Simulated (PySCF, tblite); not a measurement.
# C₆H₆Si: vibronic structure

Wanted: vibronic structure for C₆H₆Si (`C#CC1=CC=C[SiH2]1`).

Programs: tblite 0.8.0 and PySCF 2.14.0, with routines of our own; each step states its level. All values are computed. Atoms count from 0.

### Step 1. The system as given

13 atoms, charge 0, multiplicity 1; geometry from: force field or distance geometry start.

### Step 2. Geometry optimisation with GFN2-xTB

Job settings and geometry (Å):

```
{"job": {"kind": "relax", "xc": "GFN2-xTB", "basis": "xTB"}, "charge": 0, "multiplicity": 1}
C      3.170600     0.350300    -0.304600
C      1.969100     0.196500    -0.249200
C      0.587400    -0.006600    -0.169900
C     -0.180200    -0.645600    -1.084300
C     -1.601100    -0.709100    -0.752600
C     -1.958800    -0.101100     0.385700
Si    -0.450300     0.654400     1.247500
H      4.222300     0.498800    -0.360200
H      0.211900    -1.114900    -1.976600
H     -2.302600    -1.208100    -1.415700
H     -2.946700    -0.023800     0.806900
H     -0.542400     2.130100     1.298400
H     -0.183600    -0.020600     2.556900
```

Run with:

```
> OMP_NUM_THREADS=1 python excited_run.py task.json out
```

The driver reads the jobs from task.json and runs them one after another.

What it wrote:

```text
step      E/eV     max force
  0    -476.08746    0.893
  1    -476.11118    1.391
  2    -476.12455    1.118
  3    -476.14014    0.317
  4    -476.14942    0.316
  5    -476.15934    0.409
  6    -476.16343    0.184
  7    -476.16599    0.137
  8    -476.16808    0.165
  9    -476.16949    0.107
 10    -476.17022    0.071
 11    -476.17067    0.072
 12    -476.17106    0.083
 13    -476.17143    0.081
 14    -476.17176    0.063
 15    -476.17199    0.042
 16    -476.17211    0.040
 17    -476.17220    0.030
 18    -476.17227    0.025
 19    -476.17233    0.025
 20    -476.17238    0.018
 21    -476.17241    0.012
 22    -476.17243    0.013
 23    -476.17246    0.016
 24    -476.17248    0.015
 25    -476.17250    0.011
 26    -476.17253    0.015
 27    -476.17257    0.026
 28    -476.17263    0.033
 29    -476.17272    0.036
 30    -476.17280    0.030
 31    -476.17286    0.019
 32    -476.17289    0.017
 33    -476.17291    0.014
 34    -476.17292    0.007
```

Hardware: 1 thread of Arm Neoverse V1, shared host.

Relaxation path: (not every step is listed)

| step | energy from step 0 (eV) | largest force (eV/Å) |
| --- | --- | --- |
| 0 | 0.0000 | 0.8925 |
| 1 | -0.0237 | 1.3913 |
| 2 | -0.0371 | 1.1182 |
| 3 | -0.0527 | 0.3171 |
| 4 | -0.0620 | 0.3158 |
| 5 | -0.0719 | 0.4093 |
| 6 | -0.0760 | 0.1837 |
| 7 | -0.0785 | 0.1369 |
| 8 | -0.0806 | 0.1648 |
| 10 | -0.0828 | 0.0714 |
| 12 | -0.0836 | 0.0825 |
| 14 | -0.0843 | 0.0634 |
| 16 | -0.0846 | 0.0396 |
| 18 | -0.0848 | 0.0245 |
| 20 | -0.0849 | 0.0182 |
| 22 | -0.0850 | 0.0127 |
| 24 | -0.0850 | 0.0151 |
| 26 | -0.0851 | 0.0148 |
| 28 | -0.0852 | 0.0330 |
| 29 | -0.0853 | 0.0356 |
| 30 | -0.0853 | 0.0305 |
| 31 | -0.0854 | 0.0190 |
| 32 | -0.0854 | 0.0169 |
| 33 | -0.0854 | 0.0136 |
| 34 | -0.0855 | 0.0069 |

Close pairs (by a distance rule), those that changed most:

| bond | before (Å) | after (Å) | change (Å) |
| --- | --- | --- | --- |
| Si6–H12 | 1.497 | 1.463 | -0.034 |
| C2–Si6 | 1.877 | 1.904 | +0.027 |
| Si6–H11 | 1.479 | 1.463 | -0.017 |
| C0–H7 | 1.064 | 1.049 | -0.015 |
| C3–C4 | 1.460 | 1.447 | -0.013 |
| C5–Si6 | 1.894 | 1.883 | -0.011 |
| C0–C1 | 1.213 | 1.204 | -0.008 |
| C4–H9 | 1.087 | 1.082 | -0.005 |

The final coordinates are the input of the step that follows.

### Step 3. Harmonic vibrations with GFN2-xTB

Job settings and geometry (Å):

```
{"job": {"kind": "ir", "xc": "GFN2-xTB", "basis": "xTB"}, "charge": 0, "multiplicity": 1}
C      3.174074     0.341279    -0.329876
C      1.982773     0.175824    -0.271201
C      0.602474     0.014270    -0.151007
C     -0.175320    -0.635409    -1.044635
C     -1.588493    -0.692944    -0.736882
C     -1.981350    -0.098862     0.400229
Si    -0.490870     0.655657     1.269799
H      4.212161     0.474171    -0.399663
H      0.207668    -1.094250    -1.945471
H     -2.259078    -1.199686    -1.417539
H     -3.010659    -0.086900     0.716967
H     -0.514451     2.116554     1.340269
H     -0.163319     0.030783     2.551281
```

What it wrote:

```text
mode    cm-1     km/mol
  1     126.7      0.00
  2     127.8      0.08
  3     227.4      0.96
  4     372.2      0.11
  5     387.6      4.33
  6     391.8      3.03
  7     417.1      5.54
  8     507.9     90.91
  9     538.8     10.64
 10     579.6     19.21
 11     602.1     92.92
 12     641.3      0.22
 13     659.0     12.26
 14     661.5     22.03
 15     737.5     60.19
 16     754.8    215.65
 17     810.5     59.77
 18     858.6      5.71
 19     911.9      0.64
 20    1037.2      0.13
 21    1096.2     13.26
 22    1188.8     10.95
 23    1234.5      1.04
 24    1316.4      0.76
 25    1520.6     11.36
 26    1599.3      4.19
 27    2222.2      3.97
 28    2261.1    474.42
 29    2263.1    168.52
 30    3053.6     32.99
 31    3067.2     77.72
 32    3100.0     51.37
 33    3393.6      2.55
```

Hardware: 1 thread of Arm Neoverse V1, shared host.

Which atoms move in the most intense modes:

| cm⁻¹ | km/mol | atoms |
| --- | --- | --- |
| 508 | 90.9 | H12 20 %, H11 20 %, C5 13 %, Si6 12 % |
| 602 | 92.9 | H11 27 %, H12 27 %, Si6 21 % |
| 738 | 60.2 | H10 56 %, H9 13 %, H8 12 % |
| 755 | 215.7 | H11 43 %, H12 43 % |
| 810 | 59.8 | C5 43 %, H10 19 %, Si6 17 % |
| 2261 | 474.4 | H12 65 %, H11 31 % |
| 2263 | 168.5 | H11 66 %, H12 32 % |
| 3067 | 77.7 | H8 76 %, H9 15 % |

### Step 4. Vibronic structure: TDDFT PBE/cc-pVDZ

The job, as its differences from that of step 3:

```diff
@@ -1,2 +1,2 @@
-{"job": {"kind": "ir", "xc": "GFN2-xTB", "basis": "xTB"}, "charge": 0, "multiplicity": 1}
+{"job": {"kind": "vib", "xc": "PBE", "basis": "cc-pVDZ", "tda": false}, "charge": 0, "multiplicity": 1}
 C      3.174074     0.341279    -0.329876
```

Level: TDDFT PBE/cc-pVDZ vertical-gradient vibronic structure (displaced harmonic oscillators, Condon), gas phase.

What it wrote:

```text
final grid: 52328 points
cycle   1  E = -521.0944572630  dE =  9.139e-01  |g| = 5.292e-01  |ddm| = 8.457e+00
cycle   2  E = -521.0180759721  dE =  7.638e-02  |g| = 7.293e-01  |ddm| = 2.882e+00
cycle   3  E = -521.1743152669  dE = -1.562e-01  |g| = 1.460e-01  |ddm| = 1.592e+00
cycle   4  E = -521.1783374635  dE = -4.022e-03  |g| = 8.536e-02  |ddm| = 3.021e-01
cycle   5  E = -521.1802899990  dE = -1.953e-03  |g| = 2.866e-02  |ddm| = 1.498e-01
cycle   6  E = -521.1804793372  dE = -1.893e-04  |g| = 9.866e-03  |ddm| = 4.819e-02
cycle   7  E = -521.1805048548  dE = -2.552e-05  |g| = 4.511e-03  |ddm| = 2.162e-02
cycle   8  E = -521.1805111791  dE = -6.324e-06  |g| = 5.560e-04  |ddm| = 8.070e-03
cycle   9  E = -521.1805112534  dE = -7.422e-08  |g| = 3.464e-04  |ddm| = 1.733e-03
cycle  10  E = -521.1805112824  dE = -2.904e-08  |g| = 1.377e-04  |ddm| = 7.102e-04
cycle  11  E = -521.1805112887  dE = -6.261e-09  |g| = 2.757e-05  |ddm| = 2.886e-04
cycle  12  E = -521.1805112888  dE = -1.883e-10  |g| = 1.345e-05  |ddm| = 7.166e-05
converged SCF energy = -521.1805112888

Singlet excitations (eV, f): 3.578 (0.1629)  3.592 (0.0002)  5.034 (0.0066)  5.239 (0.0012)  5.336 (0.0024)  5.786 (0.0010)

State S1  3.5784 eV  f = 0.16288  H->L 0.95
  relaxed dipole 1.274 D, largest gradient of the excitation energy 0.0578 Eh/bohr
  mode    cm-1        S   lambda/meV  Raman
   25   1520.6    0.9813     185.0   1.000
    7    417.1    1.2634      65.3   0.097
    6    391.8    0.7006      34.0   0.047
   17    810.5    0.2313      23.2   0.067
   16    754.8    0.2381      22.3   0.060
   22   1188.8    0.1435      21.1   0.089
   27   2222.2    0.0533      14.7   0.116
   20   1037.2    0.0425       5.5   0.020
   29   2263.1    0.0185       5.2   0.042
    2    127.8    0.2425       3.8   0.002
   14    661.5    0.0417       3.4   0.008
   13    659.0    0.0353       2.9   0.007
  reorganisation energy 0.3920 eV, total S 4.044, 0-0 3.1864 eV
  absorption maximum 3.478 eV, width 0.552 eV

State T1  2.1400 eV  f = 0.00000  H->L 0.99
  relaxed dipole 0.475 D, largest gradient of the excitation energy 0.0844 Eh/bohr
  mode    cm-1        S   lambda/meV  Raman
   25   1520.6    1.8138     342.0   1.000
    7    417.1    0.7963      41.2   0.033
    6    391.8    0.6786      33.0   0.025
   27   2222.2    0.0824      22.7   0.097
   20   1037.2    0.1713      22.0   0.044
   22   1188.8    0.1308      19.3   0.044
   17    810.5    0.0549       5.5   0.009
   16    754.8    0.0530       5.0   0.007
   24   1316.4    0.0234       3.8   0.010
   26   1599.3    0.0153       3.0   0.009
    2    127.8    0.1347       2.1   0.001
   10    579.6    0.0203       1.5   0.002
  reorganisation energy 0.5048 eV, total S 3.998, 0-0 1.6353 eV
  absorption maximum 2.063 eV, width 0.642 eV
```

It took 30 s on 1 thread of Arm Neoverse V1, shared host; peak memory 0.65 GiB.

The fields below are evaluated on a grid from the run's orbitals.

Frontier orbitals at PBE/cc-pVDZ, with the share of their density that lies nearest to each atom:

| orbital | energy (eV) | lies on |
| --- | --- | --- |
| HOMO | -5.31 | C0, C5 about 21 % each; C2, C3 about 16 % each; C1, C4 about 8 % each |
| LUMO | -2.65 | C2, C3, C5 about 18 % each; C0, C4 about 10 % each |

ELF in a plane through or near 11 of the atoms.

Ten even steps from '0' (0.00) to '9' (1.00):
```
0000000000000000000000000000
0000000000000000000000000000
0000000000000000000000000000
0000000000000000000000000000
0000000000000233100000000000
0000000000001343210000000000
0000000220001144152121000000
0000012554104187284798200000
0003887687547922965999700000
0008999275384872641999600000
0008999252281551587454000000
0005998687665847426100000000
0000123666303278539710000000
0000001442007975599970000000
0000000000059991099980000000
0000000000069990059940000000
0000000000016850000000000000
0000000000000000000000000000
0000000000000000000000000000
0000000000000000000000000000
```
The map spans 13.7 Å across and 9.7 Å up, centred on the molecule. Atoms in the plane (x, y in Å): C0 (-3.2, -0.1), C1 (-2.0, -0.1), C2 (-0.6, -0.1), C3 (0.2, -1.2), C4 (1.6, -1.0), C5 (2.0, 0.3), Si6 (0.5, 1.4), H7 (-4.3, -0.1), H8 (-0.2, -2.2), H9 (2.3, -1.8), H10 (3.0, 0.6).

log10 of the density (e/Å³) in the same plane.

Values, 10 rows by 14 columns:
```
-4.0 -4.0 -4.0 -4.0 -4.0 -4.0 -4.0 -3.9 -4.0 -4.0 -4.0 -4.0 -4.0 -4.0
-4.0 -4.0 -4.0 -4.0 -4.0 -3.8 -2.8 -2.4 -2.6 -3.3 -4.0 -4.0 -4.0 -4.0
-4.0 -4.0 -4.0 -4.0 -3.7 -2.9 -1.8 -0.9 -1.3 -2.3 -3.3 -4.0 -4.0 -4.0
-4.0 -4.0 -3.0 -2.2 -1.9 -2.0 -1.1  0.7 -0.5 -1.2 -1.7 -2.8 -4.0 -4.0
-4.0 -3.1 -1.5 -0.5 -0.3 -0.4 -0.2 -0.2 -0.1  0.2 -0.1 -1.9 -3.7 -4.0
-4.0 -2.8 -0.8  0.2  0.4  0.7  0.8 -0.1 -0.1  0.2 -0.9 -2.3 -4.0 -4.0
-4.0 -3.5 -2.1 -1.2 -0.9 -1.0 -0.4  1.6  0.3  0.1 -1.5 -3.2 -4.0 -4.0
-4.0 -4.0 -3.7 -2.8 -2.5 -2.3 -0.6 -0.2 -1.1 -0.5 -1.6 -3.4 -4.0 -4.0
-4.0 -4.0 -4.0 -4.0 -4.0 -3.1 -2.0 -1.8 -2.6 -2.4 -2.9 -4.0 -4.0 -4.0
-4.0 -4.0 -4.0 -4.0 -4.0 -4.0 -3.7 -3.6 -4.0 -4.0 -4.0 -4.0 -4.0 -4.0
```
The map spans 13.7 Å across and 9.7 Å up, centred on the molecule. Atoms in the plane (x, y in Å): C0 (-3.2, -0.1), C1 (-2.0, -0.1), C2 (-0.6, -0.1), C3 (0.2, -1.2), C4 (1.6, -1.0), C5 (2.0, 0.3), Si6 (0.5, 1.4), H7 (-4.3, -0.1), H8 (-0.2, -2.2), H9 (2.3, -1.8), H10 (3.0, 0.6).

On the surface of density 0.002 e/bohr³ the electrostatic potential runs from -0.83 V near C0 to 1.21 V near H7.

### Step 5. Vibronic structure (C₆H₆Si−): mPW1PW91/def2-SVP

The job, as its differences from that of step 4:

```diff
@@ -1,2 +1,2 @@
-{"job": {"kind": "vib", "xc": "PBE", "basis": "cc-pVDZ", "tda": false}, "charge": 0, "multiplicity": 1}
+{"job": {"kind": "vib", "xc": "mPW1PW91", "basis": "def2-SVP", "tda": false, "temperature": 400, "scf": {"max_cycle": 98}, "maxiter": 30}, "charge": -1, "multiplicity": 1}
 C      3.174074     0.341279    -0.329876
```

Level: mPW1PW91/def2-SVP.

What it wrote:

```text
RuntimeError: Electron number 57 and spin 0 are not consistent
Note mol.spin = 2S = Nalpha - Nbeta, not 2S+1
```

It took 0.05 s on 1 thread of Arm Neoverse V1, shared host.

**What went wrong.** Charge and multiplicity don't fit the number of electrons: an even count needs an odd multiplicity, and the reverse. Cure: mend the charge or the multiplicity.

### Step 6. What came out

| quantity | value |
| --- | --- |
| strongest single infrared mode (GFN2-xTB) | 2261 cm⁻¹, 474 km/mol |
| zero-point energy (GFN2-xTB) | 55.3 kcal/mol |
| S1: vertical, reorganisation, 0-0, total S (step 4, TDDFT PBE/cc-pVDZ, modes from GFN2-xTB) | 3.58, 0.39, 3.19 eV; 4.0 |
| T1: vertical, reorganisation, 0-0, total S (step 4, TDA PBE/cc-pVDZ, modes from GFN2-xTB) | 2.14, 0.50, 1.64 eV; 4.0 |
| surface potential, least and greatest | -0.83 V and 1.21 V |
| runs | 1 failed, 0 ended on unsound input |

In words: All 33 modes are real, so the xTB geometry is a minimum. GFN2-xTB is a fitted tight-binding method: band positions and strengths are rough. Its intensities can rank the bands wrongly. Some states lie very close; unless symmetry makes them partners, their order is unsure. The vibronic model keeps the ground-state modes (from xTB) and shifts them along the gradient alone, so it can miss much of the relaxation that a full optimisation finds. At PBE/cc-pVDZ, counted by nearest atom on the grid, the HOMO lies on C0, C5 about 21 % each; C2, C3 about 16 % each, the LUMO on C2, C3, C5 about 18 % each; C0, C4 about 10 % each.
